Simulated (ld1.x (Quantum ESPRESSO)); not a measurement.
**A PAW potential for Ir, from input to tests**

Aim: build the potential from the settings below, then test how well it stands in for the atom: other configurations, scattering, ghost states and the plane-wave cutoff that it needs.

Method: ld1.x (Quantum ESPRESSO) 7.5, PBEsol, scalar-relativistic.

## (1) The atom and the settings

The settings as typed:

```json
{
 "element": "iridium (Ir, Z = 77)",
 "type": "PAW",
 "frozen core": "[Kr] 4d10",
 "valence charge": "31",
 "reference configuration": "4f14 5s2 5p6 5d7.5 6s1.5 6p0",
 "partial waves": "5s (bound): rcut 1.60, rcutus 1.80 bohr; 6s (bound): rcut 1.60, rcutus 1.80 bohr; 5p (bound): rcut 1.50, rcutus 1.65 bohr; 6p (bound, empty): rcut 1.50, rcutus 1.65 bohr; 5d (bound): rcut 0.95, rcutus 1.30 bohr; 5d channel at 1.2 Ry: rcut 0.95, rcutus 1.30 bohr; 4f (bound): rcut 0.70, rcutus 0.80 bohr; 4f channel at -2.6 Ry: rcut 0.70, rcutus 0.80 bohr",
 "local potential": "all-electron potential smoothed inside 1.45 bohr (lloc = -2)",
 "core correction": "not asked for",
 "augmentation charge": "BESSEL, radius 0.80 bohr"
}
```

An earlier all-electron run gives the scale for the radii.

All-electron outer shells of the reference configuration (PBEsol, scalar-relativistic, ld1.x):

| shell | level (eV) | outermost node (bohr) | outermost maximum (bohr) |
| --- | --- | --- | --- |
| 4p | -495.08 | 0.23 | 0.42 |
| 4d | -289.46 | 0.21 | 0.42 |
| 5s | -96.72 | 0.50 | 0.89 |
| 4f | -60.88 | – | 0.39 |
| 5p | -53.49 | 0.54 | 1.01 |
| 5d | -6.28 | 0.59 | 1.31 |
| 6s | -5.97 | 1.17 | 2.41 |
| 6p | -1.01 | 1.40 | 3.56 |

## (2) Generation

Ir.in

```
 &input
   title='Ir', zed=77., rel=1, dft='PBESOL', iswitch=3,
   config='[Xe] 4f14 5d7.5 6s1.5 6p0',
   nld=4, rlderiv=1.95, eminld=-9.0, emaxld=5.0, deld=0.04
 /
 &inputp
   pseudotype=3, lpaw=.true., tm=.true., lloc=-2, rcloc=1.45,
   nlcc=.false.,
   which_augfun='BESSEL', rmatch_augfun=0.80,
   file_pseudopw='Ir.UPF', file_wfcaegen='ae.wfc', file_wfcncgen='nc.wfc', file_beta='beta', file_chi='chi', file_wfcusgen='us.wfc'
 /
8
5S  1  0   2.00   0.00  1.60  1.80  0.0
6S  2  0   1.50   0.00  1.60  1.80  0.0
5P  2  1   6.00   0.00  1.50  1.65  0.0
6P  3  1   0.00   0.00  1.50  1.65  0.0
5D  3  2   7.50   0.00  0.95  1.30  0.0
5D  3  2   0.00   1.20  0.95  1.30  0.0
4F  4  3  14.00   0.00  0.70  0.80  0.0
4F  4  3   0.00  -2.60  0.70  0.80  0.0
 &test
   configts(1)='4f14 5s2 5p6 5d7.5 6s1.5 6p0'
 /
```

On the command line:

```bash
ld1.x < Ir.in > Ir.out
```

The output, Ir.out (without the banner and most projector matrices):

```text
     Program LD1 v.7.5
     --------------------------- All-electron run ----------------------------

     Ir
     scalar relativistic calculation

     atomic number is 77.00
     dft =PBESOL   lsd =0 sic =0 latt =0  beta=0.20 tr2=1.0E-14
     Exchange-correlation= PBESOL
                           (   1   4  10   8   0   0   0)
     mesh =1277 r(mesh) = 100.10249 a.u. xmin = -7.00 dx = 0.01250
     1 Ry =  13.60569312 eV, c = 137.03599908

     n l     nl                  e(Ry)          e(Ha)          e(eV)
     1 0     1S 1( 2.00)     -5593.9871     -2796.9935    -76110.0715
     2 0     2S 1( 2.00)      -978.5087      -489.2544    -13313.2891
     2 1     2P 1( 6.00)      -850.0691      -425.0346    -11565.7798
     3 0     3S 1( 2.00)      -228.7742      -114.3871     -3112.6313
     3 1     3P 1( 6.00)      -191.2267       -95.6134     -2601.7720
     4 0     4S 1( 2.00)       -48.7012       -24.3506      -662.6141
     4 1     4P 1( 6.00)       -36.3876       -18.1938      -495.0792
     3 2     3D 1(10.00)      -149.9078       -74.9539     -2039.5990
     5 0     5S 1( 2.00)        -7.1090        -3.5545       -96.7223
     5 1     5P 1( 6.00)        -3.9313        -1.9657       -53.4881
     4 2     4D 1(10.00)       -21.2748       -10.6374      -289.4583
     4 3     4F 1(14.00)        -4.4743        -2.2372       -60.8760
     5 2     5D 1( 7.50)        -0.4618        -0.2309        -6.2836
     6 0     6S 1( 1.50)        -0.4390        -0.2195        -5.9734
     6 1     6P 1( 0.00)        -0.0744        -0.0372        -1.0121

     final scf error:  3.8E-15 reached in  33 iterations

     Etot =  -35645.030533 Ry,  -17822.515266 Ha, -484975.346789 eV

     Ekin =   39636.194408 Ry,   19818.097204 Ha,  539277.897674 eV
     Encl =  -88478.071236 Ry,  -44239.035618 Ha,-1203805.485353 eV
     Eh   =   13878.985067 Ry,    6939.492533 Ha,  188833.211677 eV
     Exc  =    -682.138771 Ry,    -341.069386 Ha,   -9280.970788 eV

     normalization and overlap integrals

     s(1S/1S) =  1.000000  <r> =   0.0174  <r2> =    0.0004  r(max) =   0.0108
     s(2S/2S) =  1.000000  <r> =   0.0736  <r2> =    0.0064  r(max) =   0.0620
     s(2P/2P) =  1.000000  <r> =   0.0662  <r2> =    0.0054  r(max) =   0.0514
     s(3S/3S) =  1.000000  <r> =   0.1905  <r2> =    0.0415  r(max) =   0.1749
     s(3P/3P) =  1.000000  <r> =   0.1914  <r2> =    0.0425  r(max) =   0.1749
     s(4S/4S) =  1.000000  <r> =   0.4234  <r2> =    0.2023  r(max) =   0.3990
     s(4P/4P) =  1.000000  <r> =   0.4507  <r2> =    0.2309  r(max) =   0.4195
     s(3D/3D) =  1.000000  <r> =   0.1733  <r2> =    0.0352  r(max) =   0.1414
     s(5S/5S) =  1.000000  <r> =   0.9782  <r2> =    1.0743  r(max) =   0.8880
     s(5P/5P) =  1.000000  <r> =   1.1360  <r2> =    1.4621  r(max) =   1.0062
     s(4D/4D) =  1.000000  <r> =   0.4785  <r2> =    0.2649  r(max) =   0.4247
     s(4F/4F) =  1.000000  <r> =   0.5354  <r2> =    0.3513  r(max) =   0.3940
     s(5D/5D) =  1.000000  <r> =   1.7538  <r2> =    3.7330  r(max) =   1.3083
     s(6S/6S) =  1.000000  <r> =   2.9335  <r2> =    9.8837  r(max) =   2.4138
     s(6P/6P) =  1.000000  <r> =   4.8005  <r2> =   27.7457  r(max) =   3.5562

     ------------------------ End of All-electron run ------------------------

     --------------------- Generating PAW atomic setup --------------------

      Generating local potential from pseudized AE potential:
      Matching radius rcloc =   1.4500
      Enforcing V''(0)=0 (lloc=-2)

      Local pseudo, rcloc= 1.464 Estimated cut-off energy=    15.01 Ry

      Computing core charge for PAW:

       r > 0.28 : true rho core
       r < 0.28 : rho core = a sin(br)/r    a= 198.10  b=   7.60

      Integrated core pseudo-charge :  24.53
      Wfc-us  5S rcutus= 1.788  Estimated cut-off energy=    17.96 Ry
      Wfc-us  6S rcutus= 1.788  Estimated cut-off energy=    36.47 Ry
      Wfc-us  5P rcutus= 1.659  Estimated cut-off energy=    30.74 Ry
      Wfc-us  6P rcutus= 1.659  Estimated cut-off energy=    55.06 Ry
      Wfc-us  5D rcutus= 1.292  Estimated cut-off energy=    66.26 Ry
      Wfc-us  5D rcutus= 1.292  Estimated cut-off energy=    69.22 Ry
      Wfc-us  4F rcutus= 0.803  Estimated cut-off energy=   247.67 Ry
      Wfc-us  4F rcutus= 0.803  Estimated cut-off energy=   269.51 Ry

     Required augmentation: BESSEL   radius:    0.800000
     Suggested rho cutoff for augmentation: 239.47 Ry

     Estimated PAW energy =-1566.281272 Ryd

     The PAW screened D coefficients
     2.27861     3.56901     0.00000     0.00000     0.00000     0.00000
     0.00000     0.00000
     3.56901     1.91662     0.00000     0.00000     0.00000     0.00000
     0.00000     0.00000
     0.00000     0.00000    -0.15059     0.22201     0.00000     0.00000
     0.00000     0.00000
     0.00000     0.00000     0.22201    -0.00198     0.00000     0.00000
     0.00000     0.00000
     0.00000     0.00000     0.00000     0.00000    -0.25491    -0.25979
     0.00000     0.00000
     0.00000     0.00000     0.00000     0.00000    -0.25979    -0.26322
     0.00000     0.00000
     0.00000     0.00000     0.00000     0.00000     0.00000     0.00000
   -20.88177   -10.65492
     0.00000     0.00000     0.00000     0.00000     0.00000     0.00000
   -10.65492    -5.56364

     The PAW descreened D coefficients (US)
    -1.58193    -5.01732     0.00000     0.00000     0.00000     0.00000
     0.00000     0.00000
    -5.01732    -4.41152     0.00000     0.00000     0.00000     0.00000
     0.00000     0.00000
     0.00000     0.00000    -2.73073    -2.04789     0.00000     0.00000
     0.00000     0.00000
     0.00000     0.00000    -2.04789    -0.90962     0.00000     0.00000
     0.00000     0.00000
     0.00000     0.00000     0.00000     0.00000    -1.62205    -1.55877
     0.00000     0.00000
     0.00000     0.00000     0.00000     0.00000    -1.55877    -1.49690
     0.00000     0.00000
     0.00000     0.00000     0.00000     0.00000     0.00000     0.00000
   -17.36351    -8.65586
     0.00000     0.00000     0.00000     0.00000     0.00000     0.00000
    -8.65586    -4.42645

     ------------------- End of pseudopotential generation -------------------

     [... the all-electron block is printed once more ...]


     Computing logarithmic derivative in   1.93957
     Computing logarithmic derivative in   1.93957
     Computing the partial wave expansion
     R is outside the sphere for l=    0 j= 0.00
     R is outside the sphere for l=    0 j= 0.00
     R is outside the sphere for l=    1 j= 0.00
     R is outside the sphere for l=    1 j= 0.00
     R is outside the sphere for l=    2 j= 0.00
     R is outside the sphere for l=    2 j= 0.00
     R is outside the sphere for l=    3 j= 0.00
     R is outside the sphere for l=    3 j= 0.00

     ---------------------- Testing the pseudopotential ----------------------

     Ir
     scalar relativistic calculation

     atomic number is 77.00   valence charge is 31.00
     dft = SLA  PW   PSX  PSC   lsd =0 sic =0 latt =0  beta=0.20 tr2=1.0E-14
     mesh =1277 r(mesh) = 100.10249 xmin = -7.00 dx = 0.01250

     n l     nl             e AE (Ry)        e PS (Ry)    De AE-PS (Ry)
     4 3     4F   1(14.00)       -4.47431       -4.47410       -0.00021
     1 0     5S   1( 2.00)       -7.10896       -7.10887       -0.00009
     2 1     5P   1( 6.00)       -3.93130       -3.93123       -0.00007
     3 2     5D   1( 7.50)       -0.46183       -0.46180       -0.00003
     2 0     6S   1( 1.50)       -0.43904       -0.43905        0.00001
     3 1     6P   1( 0.00)       -0.07439       -0.07439       -0.00000

     eps = 3.3E-15  iter = 14

     Etot =  -35645.030533 Ry,  -17822.515266 Ha, -484975.346789 eV
     Etotps = -1566.281107 Ry,    -783.140553 Ha,  -21310.340081 eV

     Ekin =    1618.135032 Ry,     809.067516 Ha,   22015.848680 eV
     Encl =   -3401.116460 Ry,   -1700.558230 Ha,  -46274.546825 eV
     Ehrt =     898.839353 Ry,     449.419676 Ha,   12229.332404 eV
     Ecxc =    -682.139032 Ry,    -341.069516 Ha,   -9280.974339 eV

     ---------------------- End of pseudopotential test ----------------------
```

It took 1.8 s on 1 thread of Neoverse-V2, shared host. (Generation and the later configuration tests together.)

All-electron and pseudo partial waves u(r) = r·R(r), from the program's wave files:

| r (bohr) | 5d AE | 5d PS |
| --- | --- | --- |
| 0.090 | 0.2411 | 0.0020 |
| 0.180 | 0.0804 | 0.0156 |
| 0.270 | -0.2543 | 0.0496 |
| 0.360 | -0.3820 | 0.1084 |
| 0.450 | -0.3017 | 0.1908 |
| 0.540 | -0.1136 | 0.2907 |
| 0.630 | 0.1037 | 0.3986 |
| 0.720 | 0.3067 | 0.5045 |
| 0.810 | 0.4764 | 0.5993 |
| 0.900 | 0.6078 | 0.6774 |
| 0.990 | 0.7025 | 0.7367 |
| 1.080 | 0.7655 | 0.7785 |
| 1.170 | 0.8024 | 0.8052 |
| 1.260 | 0.8188 | 0.8188 |
| 1.350 | 0.8194 | 0.8194 |
| 1.440 | 0.8084 | 0.8084 |
| 1.530 | 0.7890 | 0.7890 |
| 1.620 | 0.7638 | 0.7638 |
| 1.710 | 0.7347 | 0.7347 |
| 1.800 | 0.7033 | 0.7033 |
| 1.890 | 0.6706 | 0.6706 |
| 1.980 | 0.6375 | 0.6375 |
| 2.070 | 0.6046 | 0.6046 |
| 2.160 | 0.5722 | 0.5722 |
| 2.250 | 0.5407 | 0.5407 |
| 2.340 | 0.5103 | 0.5103 |

## (3) Configuration tests

Ir.test.in

```
 &input
   title='Ir', zed=77., rel=1, dft='PBESOL', iswitch=2,
   config='[Xe] 4f14 5d7.5 6s1.5 6p0'
 /
 &test
   file_pseudo='Ir.UPF', nconf=8,
   configts(1)='4f14 5s2 5p6 5d7.5 6s1.5 6p0',
   configts(2)='4f14 5s2 5p6 5d7 6s2 6p0',
   configts(3)='4f14 5s2 5p6 5d7 6s1 6p0',
   configts(4)='4f14 5s2 5p6 5d7 6s0 6p0',
   configts(5)='4f13 5s2 5p6 5d8 6s1 6p0',
   configts(6)='4f13 5s2 5p6 5d7 6s2 6p0',
   configts(7)='4f14 5s1 5p6 5d7 6s2 6p0',
   configts(8)='4f14 5s2 5p6 5d6 6s2 6p1'
 /
```

On the command line:

```bash
ld1.x < Ir.test.in > Ir.test.out
```

Ir.test.out, the pseudopotential blocks, each with the warnings that came before it:

```text
     ---------------------- Testing the pseudopotential ----------------------

     Ir
     scalar relativistic calculation

     atomic number is 77.00   valence charge is 31.00
     dft =SLA  PW   PSX  PSC   lsd =0 sic =0 latt =0  beta=0.20 tr2=1.0E-14
     mesh =1277 r(mesh) = 100.10249 xmin = -7.00 dx = 0.01250

     n l     nl             e AE (Ry)        e PS (Ry)    De AE-PS (Ry)
     4 3     4F   1(14.00)       -4.47431       -4.47410       -0.00021
     1 0     5S   1( 2.00)       -7.10896       -7.10887       -0.00009
     2 1     5P   1( 6.00)       -3.93130       -3.93123       -0.00007
     3 2     5D   1( 7.50)       -0.46183       -0.46180       -0.00003
     2 0     6S   1( 1.50)       -0.43904       -0.43905        0.00001
     3 1     6P   1( 0.00)       -0.07439       -0.07439       -0.00000

     eps = 2.8E-15  iter = 15

     Etot =  -35645.030533 Ry,  -17822.515266 Ha, -484975.346789 eV
     Etotps = -1566.281104 Ry,    -783.140552 Ha,  -21310.340050 eV

     Ekin =    1618.135025 Ry,     809.067513 Ha,   22015.848585 eV
     Encl =   -3401.116448 Ry,   -1700.558224 Ha,  -46274.546662 eV
     Ehrt =     898.839350 Ry,     449.419675 Ha,   12229.332360 eV
     Ecxc =    -682.139032 Ry,    -341.069516 Ha,   -9280.974334 eV

     ---------------------- End of pseudopotential test ----------------------

     Warning: n=4, l=3 expected 0 nodes, found 1
     ---------------------- Testing the pseudopotential ----------------------

     Ir
     [...]
     n l     nl             e AE (Ry)        e PS (Ry)    De AE-PS (Ry)
     4 3     4F   1(14.00)       -4.57464       -4.55473       -0.01992  !
     1 0     5S   1( 2.00)       -7.20560       -7.19842       -0.00718  !
     2 1     5P   1( 6.00)       -4.02184       -4.01723       -0.00462
     3 2     5D   1( 7.00)       -0.52741       -0.52501       -0.00240
     2 0     6S   1( 2.00)       -0.46853       -0.47014        0.00161
     3 1     6P   1( 0.00)       -0.08638       -0.08631       -0.00007

     eps = 1.0E-14  iter = 18

     Etot =  -35645.010091 Ry,  -17822.505046 Ha, -484975.068666 eV
     Etotps = -1566.261622 Ry,    -783.130811 Ha,  -21310.074977 eV
     dEtot_ae =       0.020442 Ry
     dEtot_ps =       0.019482 Ry,   Delta E=       0.000959 Ry

     [...]
     ---------------------- End of pseudopotential test ----------------------

     ---------------------- Testing the pseudopotential ----------------------

     Ir
     [...]
     n l     nl             e AE (Ry)        e PS (Ry)    De AE-PS (Ry)
     4 3     4F   1(14.00)       -5.18540       -5.18669        0.00129
     1 0     5S   1( 2.00)       -7.81789       -7.81818        0.00029
     2 1     5P   1( 6.00)       -4.63627       -4.63636        0.00009
     3 2     5D   1( 7.00)       -1.12932       -1.12932       -0.00000
     2 0     6S   1( 1.00)       -1.00062       -1.00042       -0.00020
     3 1     6P   1( 0.00)       -0.52641       -0.52636       -0.00005

     eps = 3.4E-15  iter = 18

     Etot =  -35644.280376 Ry,  -17822.140188 Ha, -484965.140391 eV
     Etotps = -1565.530873 Ry,    -782.765437 Ha,  -21300.132638 eV
     dEtot_ae =       0.750156 Ry
     dEtot_ps =       0.750231 Ry,   Delta E=      -0.000074 Ry

     [...]
     ---------------------- End of pseudopotential test ----------------------

     ---------------------- Testing the pseudopotential ----------------------

     Ir
     [...]
     n l     nl             e AE (Ry)        e PS (Ry)    De AE-PS (Ry)
     4 3     4F   1(14.00)       -5.87306       -5.88546        0.01240  !
     1 0     5S   1( 2.00)       -8.50571       -8.50920        0.00349
     2 1     5P   1( 6.00)       -5.32495       -5.32623        0.00129
     3 2     5D   1( 7.00)       -1.79637       -1.79649        0.00011
     2 0     6S   1( 0.00)       -1.57837       -1.57638       -0.00199
     3 1     6P   1( 0.00)       -1.02518       -1.02416       -0.00101

     eps = 8.0E-15  iter = 16

     Etot =  -35642.994466 Ry,  -17821.497233 Ha, -484947.644695 eV
     Etotps = -1564.245776 Ry,    -782.122888 Ha,  -21282.647998 eV
     dEtot_ae =       2.036066 Ry
     dEtot_ps =       2.035328 Ry,   Delta E=       0.000738 Ry

     [...]
     ---------------------- End of pseudopotential test ----------------------
```

4 tests gave no usable energy difference (4f13 5s2 5p6 5d8 6s1 6p0; 4f13 5s2 5p6 5d7 6s2 6p0; 4f14 5s1 5p6 5d7 6s2 6p0; 4f14 5s2 5p6 5d6 6s2 6p1); the test run stopped with "negative rho".

Energies count from the reference configuration 4f14 5s2 5p6 5d7.5 6s1.5 6p0; the error is all-electron less pseudo. A star marks tests that logged a warning.

| valence configuration | charge | ΔE all-electron (eV) | error AE − PS (meV) |
| --- | --- | --- | --- |
| 4f14 5s2 5p6 5d7 6s2 6p0 * | 0 | 0.278 | +13 |
| 4f14 5s2 5p6 5d7 6s1 6p0 | +1 | 10.206 | -1.0 |
| 4f14 5s2 5p6 5d7 6s0 6p0 | +2 | 27.702 | +10 |

## (4) Logarithmic derivatives

Taken from the files of the generation run. The phase is arctan(r·u′/u) with u = r·R, unwrapped, with energies in Ry. A pole is an energy at which the radial function vanishes at the test radius. The pseudo phase is shifted by a multiple of π to meet the all-electron one at the reference energy. Levels narrower than the energy grid can be missing from the poles. The last column is the largest difference on the grid between −1 and +1 Ry.

```tsv
channel	radius (bohr)	reference (Ry)	poles AE	poles PS	window around the reference with phases within 0.05 rad (Ry)	largest difference near zero (rad)
s	1.94	-0.44	-6.90	-6.90	below 4.1	0.019
p	1.94	-0.07	-3.39	-3.39	below 2.4	0.001
d	1.94	-0.46	1.27	1.27	the whole range	0.000
f	1.94	-4.47	-4.45	-4.45	the whole range	0.000
```

Phases (rad) along the scan:

| E (Ry) | s AE | s PS | d AE | d PS |
| --- | --- | --- | --- | --- |
| -9.00 | 1.343 | 1.342 | 1.392 | 1.392 |
| -8.52 | 1.319 | 1.317 | 1.386 | 1.386 |
| -8.04 | 1.270 | 1.268 | 1.380 | 1.380 |
| -7.56 | 1.075 | 1.072 | 1.373 | 1.373 |
| -7.08 | -1.406 | -1.406 | 1.366 | 1.366 |
| -6.60 | -1.666 | -1.667 | 1.357 | 1.357 |
| -6.12 | -1.724 | -1.724 | 1.347 | 1.347 |
| -5.64 | -1.754 | -1.756 | 1.335 | 1.335 |
| -5.16 | -1.778 | -1.779 | 1.322 | 1.322 |
| -4.68 | -1.799 | -1.800 | 1.305 | 1.305 |
| -4.20 | -1.820 | -1.822 | 1.285 | 1.285 |
| -3.72 | -1.843 | -1.845 | 1.258 | 1.258 |
| -3.24 | -1.870 | -1.871 | 1.223 | 1.223 |
| -2.76 | -1.901 | -1.903 | 1.173 | 1.173 |
| -2.28 | -1.940 | -1.942 | 1.095 | 1.095 |
| -1.80 | -1.991 | -1.992 | 0.955 | 0.955 |
| -1.32 | -2.060 | -2.061 | 0.646 | 0.646 |
| -0.84 | -2.159 | -2.159 | -0.124 | -0.124 |
| -0.36 | -2.311 | -2.311 | -0.954 | -0.954 |
| 0.12 | -2.559 | -2.561 | -1.300 | -1.300 |
| 0.60 | -2.962 | -2.973 | -1.456 | -1.455 |
| 1.08 | -3.475 | -3.502 | -1.544 | -1.544 |
| 1.56 | -3.895 | -3.931 | -1.604 | -1.604 |
| 2.04 | -4.157 | -4.194 | -1.651 | -1.651 |
| 2.52 | -4.316 | -4.355 | -1.692 | -1.692 |
| 3.00 | -4.420 | -4.460 | -1.730 | -1.730 |
| 3.48 | -4.491 | -4.535 | -1.769 | -1.770 |
| 3.96 | -4.543 | -4.592 | -1.814 | -1.814 |
| 4.44 | -4.584 | -4.639 | -1.867 | -1.868 |
| 4.92 | -4.616 | -4.680 | -1.935 | -1.937 |

## (5) Plane-wave convergence, by spherical Bessel functions

A separate test, outside the generator: the pseudo-atom's Hamiltonian at the reference potential is diagonalised in spherical Bessel functions j_l(qr) that vanish at 20 bohr, with q² up to the cutoff.

All-electron valence levels (Ry): 5s -7.1090, 6s -0.4390, 5p -3.9313, 6p -0.0744, 5d -0.4618, 4f -4.4743. The lowest levels of each channel (Ry) by cutoff; the last column sums, over occupied levels, occupation times the distance from the level at 400 Ry. A positive value at high cutoff is not a bound level.

| cutoff (Ry) | s #1 | s #2 | p #1 | p #2 | d #1 | f #1 | Σ f·Δε (mRy) |
| --- | --- | --- | --- | --- | --- | --- | --- |
| 8 | -6.9242 | -0.3091 | -3.1086 | -0.0278 | 0.0130 | 0.1139 | 73290.7 |
| 25 | -7.1081 | -0.4288 | -3.9253 | -0.0660 | -0.3696 | 0.1139 | 64973.5 |
| 50 | -7.1089 | -0.4389 | -3.9311 | -0.0743 | -0.4594 | 0.1139 | 64248.6 |
| 100 | -7.1090 | -0.4390 | -3.9313 | -0.0744 | -0.4618 | -2.0483 | 33959.6 |
| 180 | -7.1090 | -0.4390 | -3.9313 | -0.0744 | -0.4619 | -4.4221 | 725.6 |
| 400 | -7.1090 | -0.4390 | -3.9313 | -0.0744 | -0.4619 | -4.4739 | 0.0 |

The sum stays within 10 mRy only somewhere over 300 Ry and within 1 mRy only somewhere over 300 Ry. The sum leaves out empty levels, which can need more. Ghost test: no level below the all-electron spectrum of its channel (s, p, d, f tested).

## (6) Outcome

```
                                                quantity                                                                                  value
               cutoffs for 10 and 1 mRy, occupied levels                                                            over 300 Ry and over 300 Ry
                                            bound ghosts                                                                             none found
                            largest test error (AE − PS)  +13 meV, for 4f14 5s2 5p6 5d7 6s2 6p0 (this test logged a warning) (4 tests unsolved)
largest phase difference near zero energy, channels read                                                                              0.019 rad
         lowest eigenvalue of the overlap (Bessel basis)                                                                              0.103 (s)
```

The worst unpolarised test, 4f14 5s2 5p6 5d7 6s2 6p0, is off by 13 meV on 0.3 eV; by total energies transferability rates as good where solved. The test run broke off, so later configurations gave nothing; the verdict rests on few tests. The potential is very hard: the looser tolerance needs over 300 Ry. The slowest occupied level is 4f: taken alone it needs over 300 Ry to come within 1 mRy, against 60 Ry for 5d. The Bessel-basis test finds no level below the valence levels. Near zero energy the phases of the channels with partial waves agree within 0.019 rad. These are tests on the free atom; a crystal test is still owed.
